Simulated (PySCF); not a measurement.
# One shape, several levels: doublet CH3F3Si+

Wanted: a comparison of 6 runs (U-r2SCAN/6-31G*, U-revPBE/6-31G*, UBLYP/6-31G*, UM06-L/6-31G*, USVWN5/6-31G*, UTPSS/6-31G*) of doublet CH3F3Si+. The job is set up through a Python script.

The results are computed with PySCF 2.14.0.

1 further run of the same task is left out (set aside as unsound or not needed).

**1. The molecule**

CH3F3Si+: 8 atoms, total charge +1, spin state doublet. As SMILES of the parent species, `C[Si](F)(F)F`. Geometry: relaxed at PBE0-D4/def2-TZVP. That shape belongs to the parent species and isn't relaxed for this state.

Bond lengths: C1–Si2 1.828 Å, Si2–F3 1.579 Å, Si2–F4 1.579 Å, Si2–F5 1.579 Å, C1–H6 1.092 Å, C1–H7 1.092 Å, C1–H8 1.092 Å. Some angles: C1–Si2–F3 111.8°, C1–Si2–F4 111.8°, C1–Si2–F5 111.8°, F3–Si2–F4 107.1°, F3–Si2–F5 107.1°, F4–Si2–F5 107.1°, Si2–C1–H6 110.5°, Si2–C1–H7 110.5°, Si2–C1–H8 110.5°, H6–C1–H7 108.4°.

**2. The energy at U-r2SCAN/6-31G(d) (spherical functions) (run 1)**

input.xyz reads:

```xyz
8
CH3F3Si
C     -0.805300    -0.182700     0.524000
Si     0.702800     0.141500    -0.456400
F      1.973400    -0.547200     0.179200
F      0.569400    -0.403000    -1.932400
F      1.014000     1.686000    -0.557800
H     -1.002200    -1.255200     0.579500
H     -0.690300     0.199900     1.540100
H     -1.669800     0.303700     0.067900
```

input.py reads:

```python
from pyscf import gto, dft

system = gto.M(
    atom='input.xyz',
    max_memory=1860,
    charge=1,
    verbose=4,
    basis='6-31g*',
    spin=1,
)

ks = dft.UKS(system)
ks.xc = 'r2scan'
ks.grids.level = 5
ks.conv_tol = 1e-10
ks.kernel()
if not ks.converged:
    ks = ks.newton().run(ks.mo_coeff, ks.mo_occ)

etot = ks.e_tot
print('Final energy', etot)
```

Started as:

```console
OMP_NUM_THREADS=1 python input.py
```

The log of the run:

```text
PySCF version 2.14.0

[... 60 lines left out ...]
WARN: HOMO -0.406834225497337 >= LUMO -0.406834225497336
[... 58 lines left out ...]
converged SCF energy = -628.484314031764  <S^2> = 0.7540609  2S+1 = 2.0040568
Final energy -628.4843140317639
```

Wall time 63 s (1 thread of Intel Xeon Platinum 8259CL at 2.50GHz (Skylake/Cascade Lake), shared host); peak memory 0.49 GiB.

**3. The energy at U-revPBE/6-31G(d) (spherical functions) (run 2)**

input.py reads:

```python
from pyscf import gto, dft

molecule = gto.M(
    atom='''
C       -0.805300      -0.182700       0.524000
Si       0.702800       0.141500      -0.456400
F        1.973400      -0.547200       0.179200
F        0.569400      -0.403000      -1.932400
F        1.014000       1.686000      -0.557800
H       -1.002200      -1.255200       0.579500
H       -0.690300       0.199900       1.540100
H       -1.669800       0.303700       0.067900
''',
    spin=1,
    basis='6-31g*',
    charge=1,
    verbose=3,
    max_memory=1860,
)

mf = dft.UKS(molecule)
mf.xc = 'revpbe'
mf.conv_tol = 1e-10
mf.grids.level = 5
mf.kernel()
if not mf.converged:
    mf = mf.newton().run(mf.mo_coeff, mf.mo_occ)

e_tot = mf.e_tot
print('E(%s) = %.9f' % ('REVPBE', e_tot))
```

Started as:

```console
OMP_NUM_THREADS=1 python input.py
```

The log of the run:

```text
converged SCF energy = -628.477227536282  <S^2> = 0.75188718  2S+1 = 2.0018863
E(REVPBE) = -628.477227536
```

It took 39 s on 1 thread of Intel Xeon Platinum 8259CL at 2.50GHz (Skylake/Cascade Lake), shared host; peak memory 0.43 GiB.

Run 3 isn't shown in full; the table further down has it.

**4. A single-point energy at UM06-L/6-31G(d) (spherical functions) (run 4)**

mol.xyz reads:

```xyz
8

C     -0.805300    -0.182700     0.524000
Si     0.702800     0.141500    -0.456400
F      1.973400    -0.547200     0.179200
F      0.569400    -0.403000    -1.932400
F      1.014000     1.686000    -0.557800
H     -1.002200    -1.255200     0.579500
H     -0.690300     0.199900     1.540100
H     -1.669800     0.303700     0.067900
```

run.py reads:

```python
from pyscf import gto, dft

mol = gto.M(
    atom='mol.xyz',
    verbose=3,
    basis='6-31g*',
    max_memory=1860,
    charge=1,
    spin=1,
)

myscf = dft.UKS(mol)
myscf.xc = 'm06-l'
myscf.conv_tol = 1e-10
myscf.grids.level = 5
myscf.kernel()
if not myscf.converged:
    myscf = myscf.newton().run(myscf.mo_coeff, myscf.mo_occ)

etot = myscf.e_tot
print(f'total energy: {etot:.8f} hartree')
```

Started as:

```console
OMP_NUM_THREADS=1 python run.py
```

The log of the run:

```text
converged SCF energy = -628.609665828685  <S^2> = 0.75318774  2S+1 = 2.0031852
total energy: -628.60966583 hartree
```

Run time: 64 s. Hardware: 1 thread of Intel Xeon Platinum 8259CL at 2.50GHz (Skylake/Cascade Lake), shared host; peak memory 0.49 GiB.

Run 5 isn't shown in full; the table further down has it.

**5. The energy at UTPSS/6-31G(d) (spherical functions) (run 6)**

run.py reads:

```python
from pyscf import gto, dft

system = gto.M(
    atom='''
C       -0.805300      -0.182700       0.524000
Si       0.702800       0.141500      -0.456400
F        1.973400      -0.547200       0.179200
F        0.569400      -0.403000      -1.932400
F        1.014000       1.686000      -0.557800
H       -1.002200      -1.255200       0.579500
H       -0.690300       0.199900       1.540100
H       -1.669800       0.303700       0.067900
''',
    basis='6-31g*',
    verbose=4,
    spin=1,
    max_memory=1860,
    charge=1,
)

mf = dft.UKS(system)
mf.xc = 'tpss'
mf.grids.level = 5
mf.conv_tol = 1e-10
mf.kernel()
if not mf.converged:
    mf = mf.newton().run(mf.mo_coeff, mf.mo_occ)

etot = mf.e_tot
print('Final energy', etot)
```

Started as:

```console
OMP_NUM_THREADS=1 python run.py
```

The log of the run:

```text
PySCF version 2.14.0

[... 58 lines left out ...]
WARN: HOMO -0.397790055400319 >= LUMO -0.397790055400317
[... 12 lines left out ...]
WARN: beta  nocc = 24  HOMO -0.588638205205349 >= LUMO -0.588085780463751
[... 1 line left out ...]
WARN: HOMO -0.588638205205349 >= LUMO -0.588085780463751
[... 46 lines left out ...]
converged SCF energy = -628.704118483745  <S^2> = 0.75260029  2S+1 = 2.0025986
Final energy -628.7041184837449
```

Run time: 66 s. Hardware: 1 thread of Intel Xeon Platinum 8259CL at 2.50GHz (Skylake/Cascade Lake), shared host; peak memory 0.49 GiB.

**6. The series**

| run | level | energy (Eh) | HOMO energy (eV) | LUMO energy (eV) | ⟨S²⟩ | wall time |
| --- | --- | --- | --- | --- | --- | --- |
| 1 | U-r2SCAN/6-31G* (spherical functions) | -628.484314 | -16.59 | -15.82 | 0.754 | 63 s |
| 2 | U-revPBE/6-31G* (spherical functions) | -628.477228 | -15.99 | -15.68 | 0.752 | 39 s |
| 3 | UBLYP/6-31G* (spherical functions) | -628.607753 | -15.93 | -15.63 | 0.752 | 40 s |
| 4 | UM06-L/6-31G* (spherical functions) | -628.609666 | -16.60 | -15.92 | 0.753 | 64 s |
| 5 | USVWN5/6-31G* (spherical functions) | -625.221080 | -16.23 | -16.05 | 0.751 | 21 s |
| 6 | UTPSS/6-31G* (spherical functions) | -628.704118 | -16.23 | -15.70 | 0.753 | 66 s |

**7. Outcome**

| quantity | value |
| --- | --- |
| run 6: total energy | -628.70412 Eh |
| run 6: HOMO energy (highest over α and β) | -16.23 eV |
| run 6: LUMO energy (lowest over α and β) | -15.70 eV |
| run 6: ⟨S²⟩ | 0.753 |

In words: Totals of different functionals can't be ranked against each other. All runs together took 4.9 min, the longest 66 s.
